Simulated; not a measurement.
# ScS: the cost of one run

Computed with an electronic-structure code (DFT PBE, scalar-relativistic, plane waves, PAW, unless a step's input says otherwise).

## (1) The starting structure

The structure is cubic, space group F-43m (No. 216). Conventional cell: a = 5.870 Å, b = 5.870 Å, c = 5.870 Å, α = 90.00°, β = 90.00°, γ = 90.00°. Sc (site symmetry -43m) has 4 S at 2.54 Å as nearest neighbours. S (site symmetry -43m) is surrounded by 4 Sc at 2.54 Å.

Structure file:

```
Sc S
1.0
     0.00000    2.93494    2.93494
     2.93494    0.00000    2.93494
     2.93494    2.93494    0.00000
Sc S
1 1
Cartesian
  0.0000 0.0000 0.0000
  4.4024 4.4024 4.4024
```

Recipe of the guess: species swapped into a database cell of MnS (F-43m, No. 216), with Sc on the Mn sites. Lengths come from tabulated atomic sizes and are only a guess.

## (2) The guess as it stands, on a coarse mesh

File input.yaml:

```yaml
crystal:
  lattice:
    - [0.0, 2.93494139, 2.93494139]
    - [2.93494139, 0.0, 2.93494139]
    - [2.93494139, 2.93494139, 0.0]
  atoms:
    - { symbol: Sc, position: [0.0, 0.0, 0.0] }
    - { symbol: S, position: [0.75, 0.75, 0.75] }
basis:
  ecutwfc: 420
kpoints:
  mp_grid: { grid: [6, 6, 6] }
hamiltonian:
  xc: pbe
scf:
  occupations: { method: gaussian, width: 0.1 }
  lower_state_search: "off"
output:
  forces: true
  stress: true
  eigenvalues: true
```

Run with:

```bash
dft run input.yaml --threads 1 --pin off --max-ram 2560MiB --backend cpu --events-out ev --progress --plain --runs-dir out
```

What time and memory should one allow on 1 thread of Arm Neoverse V1, shared host?

About 1.1 s, with a peak of 0.29 GiB.
